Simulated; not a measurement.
# ZrGa2Te3: what a guessed cell relaxes into, part 3 of 3

Where does this trial cell of ZrGa2Te3 go when cell and atoms are let free?

DFT PBE, scalar-relativistic, plane waves, PAW. The steps go on from the part before.

### 4 Spin check on a coarse mesh

File input.yaml:

```yaml
crystal:
  lattice:
    - [4.7359228514, 0.0, 0.0]
    - [-2.3679614257, 4.1014294996, 0.0]
    - [0.0, 0.0, 10.0327619042]
  atoms:
    - { symbol: Zr, position: [0.6666666667, 0.3333333333, 0.0], spin: 1.0 }
    - { symbol: Ga, position: [0.0, 0.0, 0.7777406639] }
    - { symbol: Ga, position: [0.0, 0.0, 0.2222593361] }
    - { symbol: Te, position: [0.3333333333, 0.6666666667, 0.3548457716] }
    - { symbol: Te, position: [0.3333333333, 0.6666666667, 0.6451542284] }
    - { symbol: Te, position: [0.3333333333, 0.6666666667, 0.0] }
basis:
  ecutwfc: 420
kpoints:
  mp_grid: { grid: [6, 6, 2] }
hamiltonian:
  xc: pbe
scf:
  occupations: { method: gaussian, width: 0.1 }
  lower_state_search: "off"
output:
  forces: true
  stress: true
  eigenvalues: true
  populations: true
magnetization:
  spin_polarized: true
```

On the command line:

```
$ dft run input.yaml --threads 1 --pin off --max-ram 2560MiB --backend cpu --events-out ev --progress --plain --runs-dir out
```

The program printed, cut to the lines that bear on the results:

```text
[...]
SCF converged after 18 iterations
Magnetization: 1.4633 μB (43.7316 up, 42.2684 down)
Absolute magnetization: 1.5943 μB (∫|ρ↑−ρ↓|, with the PAW one-centre terms)
Spin contamination: 0.0610 ħ² per cell (⟨S²⟩ above its minimum at these occupations)
[...]
       -0.000000       0.500812       0.000000
       -0.000000       0.000000       0.300522
  P = ⅓ Tr σ = 0.4340 GPa (4.340 kbar)
--- Band table (eV; the first three rows and the last of 28) ---
[...]
--- Löwdin populations: 6 sites ---
  site symbol       q [e]    m [muB]
     0     Zr     11.6269     1.3024
     1     Ga     13.3492     0.0864
     2     Ga     13.3492     0.0864
     3     Te     15.8285     0.0074
     4     Te     15.8285     0.0074
     5     Te     15.8116    -0.0731
  spilling = 0.002395 (of n_electrons = 86.000000)
```

It took 79 s on 1 thread of Intel Xeon at 2.50GHz (Skylake/Cascade Lake), shared host; peak memory 0.58 GiB.

Site by site:

| atom | moment in the atom's sphere (μB) | Löwdin electrons |
| --- | --- | --- |
| Zr1 | 0.68 | 11.63 |
| Ga2 | 0.03 | 13.35 |
| Ga3 | 0.03 | 13.35 |
| Te4 | 0.00 | 15.83 |
| Te5 | 0.00 | 15.83 |
| Te6 | -0.03 | 15.81 |

The Löwdin counts miss 0.21 of the 86 electrons, which the atomic orbitals do not span, so they are no charges.

The same cell is solved with trial moments on Zr. The largest site moment that stays is 0.68 μB and the cell's total 1.46 μB. The workflow keeps spin only above 0.25 μB on a site, so spin is kept from here on.

### 5 Full relaxation

The end of the coarse run is made exact in the group found at a tolerance of 0.06 Å and reduced to its primitive cell.

Changes to input.yaml since step 4:

```diff
@@ -6,3 +6,3 @@
   atoms:
-    - { symbol: Zr, position: [0.6666666667, 0.3333333333, 0.0], spin: 1.0 }
+    - { symbol: Zr, position: [0.6666666667, 0.3333333333, 0.0], spin: 0.75 }
     - { symbol: Ga, position: [0.0, 0.0, 0.7777406639] }
@@ -15,3 +15,3 @@
 kpoints:
-  mp_grid: { grid: [6, 6, 2] }
+  mp_grid: { grid: [12, 12, 4] }
 hamiltonian:
@@ -20,3 +20,2 @@
   occupations: { method: gaussian, width: 0.1 }
-  lower_state_search: "off"
 output:
@@ -26,3 +25,12 @@
   populations: true
+  write_density: true
+  write_potential: true
+  elf: true
+  volumetric_format: npy
 magnetization:
   spin_polarized: true
+relax:
+  adjacent_minimum: "off"
+  f_tol: 0.01
+  max_steps: 80
+  cell: { stress_tol: 0.05 }
```

On the command line:

```
$ dft run input.yaml --threads 1 --pin off --max-ram 2560MiB --backend cpu --events-out ev --progress --plain --runs-dir out
```

The program printed:

```text
Warning: RAYON_NUM_THREADS=1 ignored (pool sized by the plan → 1); use --threads N
[... 10 set-up lines as earlier in the session ...]
Crystal: 6 atoms, lattice volume = 194.877 Å³
Basis set: ecut = 420 eV, 3759 PW (Γ), exchange–correlation on 64×64×144 points (8 copies of the dense FFT grid, shifted against one another)
Bands: 53, of which v1, the nominal top of the filled ones, is band 43 counted from 1 (42 counted from 0)
[... 1 set-up line as earlier in the session ...]
Space group: P-6m2 (ITA 187), of the structure as read, at distance tolerance 5.8e-5 Å
Magnetic group: BNS 187.209 (UNI 1439), of the structure as read, at distance tolerance 5.8e-5 Å
k-points: 57 of 576 (time reversal used)
[... 7 set-up lines as earlier in the session ...]
Initial density: superposition of atomic densities (chi_scale 0.1, normalization cell, long waves kept (reshape's long-wave potential 0.33 eV rms))
Starting moments: Σ|m| = 0.75 μB on 1 of 6 sites
[... 2 set-up lines as earlier in the session ...]
SCF iter   1: F=—  HF=-32690.592855 eV  |F-HF|=—  |Δ(HF+E_count)|=         —  Δρ=1.92e-2 (↑1.91e-2 ↓1.92e-2)  dr2=2.23e1  dr2_m=5.37e-3  M=0.869 μB ∫|m|=0.906 μB  β_m=0.30  ethr=3.10e-3  ⟨swp⟩=7.6  Hψ=25494  notcnv=0  defer=2
Mixer restart at iter 1: flushing history
preconditioner: auto → Kerker (q_TF=auto, 2.381 Å⁻¹)  [metal: Δε(μ)=0.006 eV  Ē_g=10.485 eV  σ=0.100 eV  W_gap=0.03  n_scr=36 (ndim 8)  ℏωp=18.4 eV  f_vac=0.079  D(μ)=7.55/eV (n_scr^D=50)]
spin=Collinear: Kerker preconditioning applied to the charge; magnetization (m = ρ↑ − ρ↓) channel mixes plain (no charge-response kernel on spin).
SCF iter   2: F=—  HF=-32690.322079 eV  |F-HF|=—  |Δ(HF+E_count)|=   2.71e-1  Δρ=1.41e-2 (↑1.41e-2 ↓1.38e-2)  dr2=1.31e1  dr2_m=7.20e-3  M=0.992 μB ∫|m|=1.025 μB  β_m=0.65  ethr=3.10e-3  ⟨swp⟩=2.1  Hψ=7629  notcnv=0  defer=412
SCF iter   3: F=—  HF=-32689.126230 eV  |F-HF|=—  |Δ(HF+E_count)|=    1.20e0  Δρ=4.94e-3 (↑4.70e-3 ↓4.94e-3)  dr2=7.03e-1  dr2_m=5.58e-3  M=1.505 μB ∫|m|=1.539 μB  β_m=0.65  ethr=3.10e-3  ⟨swp⟩=3.5  Hψ=9647  notcnv=0  defer=416
SCF iter   4: F=—  HF=-32689.212697 eV  |F-HF|=—  |Δ(HF+E_count)|=   8.65e-2  Δρ=3.32e-3 (↑2.71e-3 ↓3.32e-3)  dr2=2.57e-1  dr2_m=2.00e-3  M=1.616 μB ∫|m|=1.661 μB  β_m=0.70  ethr=8.18e-4  ⟨swp⟩=2.5  Hψ=10538  notcnv=0  defer=402
SCF iter   5: F=—  HF=-32689.200959 eV  |F-HF|=—  |Δ(HF+E_count)|=         —  Δρ=1.50e-3 (↑1.50e-3 ↓1.44e-3)  dr2=6.35e-2  dr2_m=8.12e-4  M=1.682 μB ∫|m|=1.755 μB  β_m=0.70  ethr=2.99e-4  ⟨swp⟩=2.1  Hψ=10177  notcnv=0  defer=402
SCF iter   6: F=—  HF=-32689.206430 eV  |F-HF|=—  |Δ(HF+E_count)|=   5.47e-3  Δρ=1.08e-3 (↑1.08e-3 ↓8.28e-4)  dr2=4.37e-2  dr2_m=2.59e-4  M=1.696 μB ∫|m|=1.780 μB  β_m=0.68  ethr=7.38e-5  ⟨swp⟩=1.0  Hψ=6474  notcnv=0  defer=402
SCF iter   7: F=—  HF=-32689.211486 eV  |F-HF|=—  |Δ(HF+E_count)|=   5.06e-3  Δρ=5.94e-4 (↑5.44e-4 ↓5.94e-4)  dr2=6.36e-3  dr2_m=1.73e-4  M=1.703 μB ∫|m|=1.797 μB  β_m=0.93  ethr=5.08e-5  ⟨swp⟩=2.0  Hψ=6968  notcnv=0  defer=402
SCF iter   8: F=—  HF=-32689.214075 eV  |F-HF|=—  |Δ(HF+E_count)|=   2.59e-3  Δρ=2.65e-4 (↑2.65e-4 ↓2.16e-4)  dr2=1.14e-3  dr2_m=1.61e-5  M=1.695 μB ∫|m|=1.785 μB  β_m=0.96  ethr=7.40e-6  ⟨swp⟩=2.0  Hψ=7597  notcnv=0  defer=405
SCF iter   9: F=—  HF=-32689.214537 eV  |F-HF|=—  |Δ(HF+E_count)|=   4.63e-4  Δρ=9.93e-5 (↑9.93e-5 ↓8.42e-5)  dr2=1.04e-4  dr2_m=2.33e-6  M=1.696 μB ∫|m|=1.786 μB  β_m=0.98  ethr=1.32e-6  ⟨swp⟩=2.0  Hψ=8339  notcnv=0  defer=405
SCF iter  10: F=—  HF=-32689.214652 eV  |F-HF|=—  |Δ(HF+E_count)|=   1.15e-4  Δρ=4.29e-5 (↑4.29e-5 ↓3.88e-5)  dr2=2.13e-5  dr2_m=2.19e-7  M=1.696 μB ∫|m|=1.785 μB  β_m=0.99  ethr=1.21e-7  ⟨swp⟩=2.0  Hψ=10850  notcnv=0  defer=405
SCF iter  11: F=—  HF=-32689.214673 eV  |F-HF|=—  |Δ(HF+E_count)|=   2.08e-5  Δρ=1.42e-5 (↑1.42e-5 ↓1.35e-5)  dr2=2.32e-6  dr2_m=2.42e-8  M=1.696 μB ∫|m|=1.785 μB  β_m=0.98  ethr=2.48e-8  ⟨swp⟩=2.0  Hψ=10869  notcnv=0  defer=405
SCF iter  12: F=—  HF=-32689.214676 eV  |F-HF|=—  |Δ(HF+E_count)|=   2.55e-6  Δρ=6.88e-6 (↑6.88e-6 ↓6.64e-6)  dr2=5.60e-7  dr2_m=1.26e-8  M=1.696 μB ∫|m|=1.785 μB  β_m=0.99  ethr=2.70e-9  ⟨swp⟩=2.0  Hψ=10863  notcnv=0  defer=405
SCF iter  13: F=—  HF=-32689.214676 eV  |F-HF|=—  |Δ(HF+E_count)|=   8.68e-7  Δρ=3.03e-6 (↑3.03e-6 ↓2.77e-6)  dr2=1.55e-7  dr2_m=6.50e-10  M=1.696 μB ∫|m|=1.785 μB  β_m=1.00  ethr=6.51e-10  ⟨swp⟩=2.0  Hψ=8878  notcnv=0  defer=405
SCF iter  14: F=-32689.214677 eV  HF=-32689.214677 eV  |F-HF|=2.39e-8  |Δ(HF+E_count)|=   1.64e-7  Δρ=1.71e-6 (↑1.71e-6 ↓1.34e-6)  dr2=4.29e-8  dr2_m=2.88e-10  M=1.696 μB ∫|m|=1.785 μB  ethr=1.16e-10  ⟨swp⟩=14.9  Hψ=45157  notcnv=0
SCF 1 converged in 14 iterations: F = -32689.214677 eV  dr2 = 4.29e-8
relax step   1: F+E_penalty+E_count = -32689.21467658 eV  Δ(F+E_penalty+E_count) = +0.000e0 eV  max|allowed force component| = 9.521e-2 eV/Å  Δτ_max = 0.0000 Å  P = +0.460 GPa  Ω = 194.877 Å³  (14 SCF iters, dr2 threshold 1.00e-7 eV, accepted)
[... 19 lines left out ...]
relax step   2: F+E_penalty+E_count = -32689.23890461 eV  Δ(F+E_penalty+E_count) = -2.423e-2 eV  max|allowed force component| = 1.378e-2 eV/Å  Δτ_max = 0.0439 Å  P = -0.065 GPa  Ω = 197.237 Å³  energy of the carried Pulay correction = -3.482e-4 eV  (9 SCF iters, dr2 threshold 6.00e-7 eV, accepted)
[... 15 lines left out ...]
relax step   3: F+E_penalty+E_count = -32689.23914891 eV  Δ(F+E_penalty+E_count) = -2.443e-4 eV  max|allowed force component| = 3.182e-3 eV/Å  Δτ_max = 0.0036 Å  P = -0.014 GPa  Ω = 196.919 Å³  energy of the carried Pulay correction = -3.015e-4 eV  (10 SCF iters, dr2 threshold 2.41e-8 eV, accepted)
[... 16 lines left out ...]
relax step   4: F+E_penalty+E_count = -32689.23944927 eV  Δ(F+E_penalty+E_count) = -3.004e-4 eV  max|allowed force component| = 3.165e-3 eV/Å  Δτ_max = 0.0000 Å  P = -0.014 GPa  Ω = 196.919 Å³  stress off target by 1.85e-2 GPa  SCF on the basis re-selected at this cell (its energy is not comparable with the rows above)  (10 SCF iters)
basis re-selected at this cell: Δ(F+E_penalty+E_count) = -3.004e-4 eV, ΔP = -0.001 GPa vs the last step (what re-selecting the basis moved, of the pressure what is left beyond the Pulay correction that the steps carried, after the strain that the cell walked since its last selection, with what the two solves' SCF thresholds leave and, on support functions, any second-order correction that the steps lacked; it is no measure of the basis error at this ecutwfc). The dense FFT grid was sized anew with the basis: this SCF ran on 36×36×72 points, the steps before it on 32×32×72, so part of this shift can come from that change (see relax.cell in the input reference). This SCF's stress stands 1.85e-2 GPa from its target on what of the cell is left free (relax.cell.stress_tol is 5.00e-2 GPa) and its largest allowed force component is 3.16e-3 eV/Å (relax.f_tol is 1.00e-2 eV/Å): within both
SCF converged after 10 iterations
Magnetization: 1.7630 μB (43.8815 up, 42.1185 down)
Absolute magnetization: 1.8606 μB (∫|ρ↑−ρ↓|, with the PAW one-centre terms)
Spin contamination: 0.0470 ħ² per cell (⟨S²⟩ above its minimum at these occupations)
Per-site moments (μB) at R_I (Å): [(0.794532593397812, 1.142845972259088), (0.04358194633052488, 1.2560025979339628), (0.04358194633052511, 1.2560025979339633), (0.014545981341065503, 1.1877820093639333), (0.014545981341064745, 1.1877820093639333), (-0.024899757410977722, 1.142845972259088)]
Free energy (F): -32689.239449 eV
Harris-Foulkes:  -32689.239449 eV  (|F-HF|=3.64e-12)
Internal energy: -32689.225455 eV  (E = F + TS)
E sigma→0 (E₀):  -32689.232452 eV
Entropy (-TS):   -0.013994 eV (-2.332 meV/atom)
Fermi energy:    7.608978 eV
--- Per-component energies (eV) ---
  E_band       = -1160.743711
  E_kinetic    = 1099.713428
  E_local      = -9797.647919  (includes V_loc(G=0)·N_el)
  E_nonlocal   = -5.733748
  E_hartree    = 5093.585843
  E_xc         = -670.325952
  E_vxc        = -615.244472  (∫ρ·V_xc dr)
  E_paw        = -20910.745238  (= ΣΔE_a)
  E_vpaw       = -2029.001937  (= ΣTr[D̂ρ^β])
  E_aug_tail   = -0.000774  (compensation charges beyond the density's cutoff)
  E_ewald      = -7498.071095
  E_smearing   = -0.013994  (= −TS)
  E_closure    = -0.000000  (closes the sum)
  Σ components = -32689.239449   (vs F -32689.239449, Δ=0.00e0)
--- Forces (eV/Å), atoms counted from 1 ---
  atom   1  Zr    -0.00000000     0.00000000     0.00000000
  atom   2  Ga    -0.00000000     0.00000000     0.00316460
  atom   3  Ga     0.00000000     0.00000000    -0.00316460
  atom   4  Te     0.00000000    -0.00000000    -0.00127749
  atom   5  Te     0.00000000    -0.00000000     0.00127749
  atom   6  Te    -0.00000000    -0.00000000    -0.00000000
  max |Σ_I F_I| component: 6.48e-17 eV/Å
--- Stress (GPa, compression-positive) ---
       -0.012451       0.000000       0.000000
        0.000000      -0.012451       0.000000
        0.000000       0.000000      -0.018505
  P = ⅓ Tr σ = -0.0145 GPa (-0.145 kbar)
--- Band table (eV; the first three rows and the last of 114) ---
  k-point 0 ↑: bands = ["-42.2999", "-29.6775", "-29.6568", "-29.6568", "-29.6554", "-29.6554", "-29.6011", "-29.5200", "-29.5200", "-29.5075", "-29.4929", "-29.4929", "-29.3727", "-29.3727", "-29.3703", "-29.3703", "-20.4261", "-20.4092", "-20.4092", "-7.3131", "-7.3131", "-7.3129", "-7.3129", "-7.3059", "-7.3019", "-7.2993", "-7.2993", "-7.2978", "-7.2978", "-4.9544", "-4.1606", "-3.2506", "1.9619", "2.3992", "3.3838", "3.3838", "5.0513", "5.4999", "5.4999", "5.5847", "6.2747", "6.2747", "7.3329", "7.3329", "7.8210", "8.1769", "9.1715", "9.1715", "9.5535", "10.4864", "10.4864", "10.8153", "11.1994"]
[... 3 lines left out ...]
--- Relaxed structure (3 steps of the walk, 3 accepted, 1 SCFs on fresh bases) ---
  F+E_penalty+E_count = -32689.23944927 eV   max|allowed force component| = 3.165e-3 eV/Å   (the final SCF, on the basis selected at the relaxed cell)
  cell:  # Å, volume = 196.9193 Å³
    - [4.79870857982592, 3.485308068240048e-18, 2.2180826335504743e-19]
    - [-2.39935428991296, 4.1558035354875935, -1.1090413167752227e-19]
    - [4.69887192944445e-19, 3.554972589491262e-33, 9.87435998632259]
  atoms:
    - { symbol: Zr, position: [0.6666666666666666, 0.3333333333333334, 1.4408822918863028e-20] }
    - { symbol: Ga, position: [-8.619294265407747e-17, 1.747573279275183e-17, 0.7737166560942099] }
    - { symbol: Ga, position: [-8.650841672954486e-17, 1.747573279275183e-17, 0.22628334390579014] }
    - { symbol: Te, position: [0.3333333333333333, 0.6666666666666667, 0.35419452289361336] }
    - { symbol: Te, position: [0.3333333333333333, 0.6666666666666667, 0.6458054771063868] }
    - { symbol: Te, position: [0.3333333333333333, 0.6666666666666667, 1.4408822918863058e-20] }
--- Löwdin populations: 6 sites ---
  site symbol       q [e]    m [muB]
     0     Zr     11.6163     1.4936
     1     Ga     13.3358     0.1182
     2     Ga     13.3358     0.1182
     3     Te     15.8215     0.0269
     4     Te     15.8215     0.0269
     5     Te     15.8592    -0.0740
  spilling = 0.002440 (of n_electrons = 86.000000)
```

Wall time 17 min (1 thread of Intel Xeon at 2.50GHz (Skylake/Cascade Lake), shared host); peak memory 1.1 GiB.

Relaxation path:

```csv
step,energy from step 1 (eV/cell),largest force component (eV/Å),pressure (GPa),volume (Å³)
1,0.0000,0.0952,0.46,194.88
2,-0.0242,0.0138,-0.06,197.24
3,-0.0245,0.0032,-0.01,196.92
4,-0.0248,0.0032,-0.01,196.92
```

Step 1 is the start. Step 4 repeats the geometry before it on a plane-wave basis chosen anew for that cell, so its energy need not be comparable with the rows above.

|  | before | after | change |
| --- | --- | --- | --- |
| a (Å) | 4.736 | 4.799 | +1.3 % |
| b (Å) | 4.736 | 4.799 | +1.3 % |
| c (Å) | 10.033 | 9.874 | -1.6 % |
| volume (Å³/atom) | 32.48 | 32.82 | +1.0 % |
| shortest distance (Å) | 2.734 | 2.771 | +1.3 % |
| space group (0.01 Å) | P-6m2 | P-6m2 | same |

The run keeps the 12 symmetry operations of the start, so it could not have lowered the symmetry.

By site:

| atom | moment in the atom's sphere (μB) | Löwdin electrons |
| --- | --- | --- |
| Zr1 | 0.79 | 11.62 |
| Ga2 | 0.04 | 13.34 |
| Ga3 | 0.04 | 13.34 |
| Te4 | 0.01 | 15.82 |
| Te5 | 0.01 | 15.82 |
| Te6 | -0.02 | 15.86 |

The Löwdin counts miss 0.21 of the 86 electrons, which the atomic orbitals do not span, so they are no charges.

Density in a lattice plane of the grid's cell (edges 4.80 and 4.80 Å, at 0.000 of the third edge), which holds Zr and Te.

Values in e/Å³, 12 rows by 12 columns:
```
 0.04  0.05  0.09  0.20  0.41  0.64  0.63  0.41  0.20  0.09  0.05  0.04
 0.05  0.09  0.21  0.52  1.23  2.31  1.23  0.51  0.21  0.09  0.05  0.04
 0.09  0.20  0.52  2.27  9.40  9.39  2.27  0.52  0.20  0.09  0.06  0.06
 0.18  0.41  1.23  9.40 17.58  9.40  1.23  0.41  0.18  0.11  0.10  0.11
 0.33  0.64  2.31  9.39  9.40  2.31  0.64  0.33  0.27  0.40  0.40  0.27
 0.41  0.63  1.23  2.27  1.23  0.64  0.41  0.51  1.51  2.37  1.51  0.51
 0.33  0.41  0.51  0.52  0.41  0.33  0.51  2.27  4.12  4.12  2.27  0.51
 0.18  0.20  0.21  0.20  0.18  0.27  1.51  4.12  2.70  4.12  1.51  0.27
 0.09  0.09  0.09  0.09  0.11  0.40  2.37  4.12  4.12  2.37  0.40  0.11
 0.05  0.05  0.05  0.06  0.10  0.40  1.51  2.27  1.51  0.40  0.10  0.06
 0.04  0.04  0.04  0.06  0.11  0.27  0.51  0.51  0.27  0.11  0.06  0.04
 0.02  0.04  0.05  0.09  0.18  0.33  0.41  0.33  0.18  0.09  0.05  0.04
```
Columns run along the first of these edges and rows up along the second, over one cell in 12 and 12 even steps from the bottom left corner. Atoms in the plane (fractional): Zr at (0.67, 0.33), Te at (0.33, 0.67).

ELF in the same plane.

Ten even steps from '0' (0.01) to '9' (0.83):
```
001123467888888764211000
011235677777777764311000
112466665555566765311000
124666543223456664211000
246765410001456764210001
367754100001467753100001
477652002003577631000002
587641000135786311222112
687642112457863235775323
687654445678633589998533
687665567775336999999633
577766677742479854799623
467666665323798302798412
345555442126997215996211
223332210037997679973001
111111100137999999731001
111110000125778764200000
000000000113444321000000
000000111223333221110000
000011234566666543211000
```
Columns run along the first of these edges and rows up along the second, over one cell in 24 and 20 even steps from the bottom left corner. Atoms in the plane (fractional): Zr at (0.67, 0.33), Te at (0.33, 0.67).

Both are smooth fields of the valence electrons: close to the nuclei they are not physical.

Spin density (up less down) in a lattice plane of the grid's cell (edges 4.80 and 4.80 Å, at 0.000 of the third edge), which holds Zr and Te.

Values in e/Å³, 12 rows by 12 columns:
```
 0.00  0.00  0.00  0.00  0.00  0.00  0.00  0.00  0.00  0.00  0.00  0.00
 0.00  0.00  0.00 -0.01 -0.01  0.00 -0.01 -0.01  0.00  0.00  0.00  0.00
 0.00  0.00 -0.01  0.00  0.00  0.00  0.00 -0.01  0.00  0.00  0.00  0.00
 0.00  0.00 -0.01  0.00  0.01  0.00 -0.01  0.00  0.00  0.01  0.01  0.01
 0.01  0.00  0.00  0.00  0.00  0.00  0.00  0.01  0.02  0.02  0.02  0.02
 0.01  0.00 -0.01  0.00 -0.01  0.00  0.01  0.03  0.06  0.08  0.06  0.03
 0.01  0.00 -0.01 -0.01  0.00  0.01  0.03  0.09  0.12  0.12  0.09  0.03
 0.00  0.00  0.00  0.00  0.00  0.02  0.06  0.12  0.15  0.12  0.06  0.02
 0.00  0.00  0.00  0.00  0.01  0.02  0.08  0.12  0.12  0.08  0.02  0.01
 0.00  0.00  0.00  0.00  0.01  0.02  0.06  0.09  0.06  0.02  0.01  0.00
 0.00  0.00  0.00  0.00  0.01  0.02  0.03  0.03  0.02  0.01  0.00  0.00
 0.00  0.00  0.00  0.00  0.00  0.01  0.01  0.01  0.00  0.00  0.00  0.00
```
Columns run along the first of these edges and rows up along the second, over one cell in 12 and 12 even steps from the bottom left corner. Atoms in the plane (fractional): Zr at (0.67, 0.33), Te at (0.33, 0.67).

Outside the cores ELF peaks at 0.73 beside Te, off the lines to its neighbours, 1.4 Å from Te; 0.70 on the Te–Zr line, 1.3 Å from Te; 0.61 on the Te–Te line, 1.4 Å from Te.

### 6 What came out

This closing draws on all 3 parts. Changes of volume or cell count from the first structure of part 1.

| quantity | value |
| --- | --- |
| symmetry at the end (tolerance 0.05 Å) | space group P-6m2 (No. 187) |
| conventional cell | a = 4.799 Å, b = 4.799 Å, c = 9.874 Å, α = 90.00°, β = 90.00°, γ = 120.00° |
| volume | 32.82 Å³/atom |
| energy over the elements | +0.09 eV/atom |
| gap on the mesh | none (metal) |
| total moment | 1.76 μB/cell |

**Reading.** The space group P-6m2 (No. 187) is kept, and the volume per atom grows by 18.2 % from the first guess. With a positive formation energy it can't be a ground state. No finished test with a distortion of lower symmetry is shown, so the end may be a saddle point. The runs treat Te without spin-orbit coupling. Other magnetic orders were not searched.
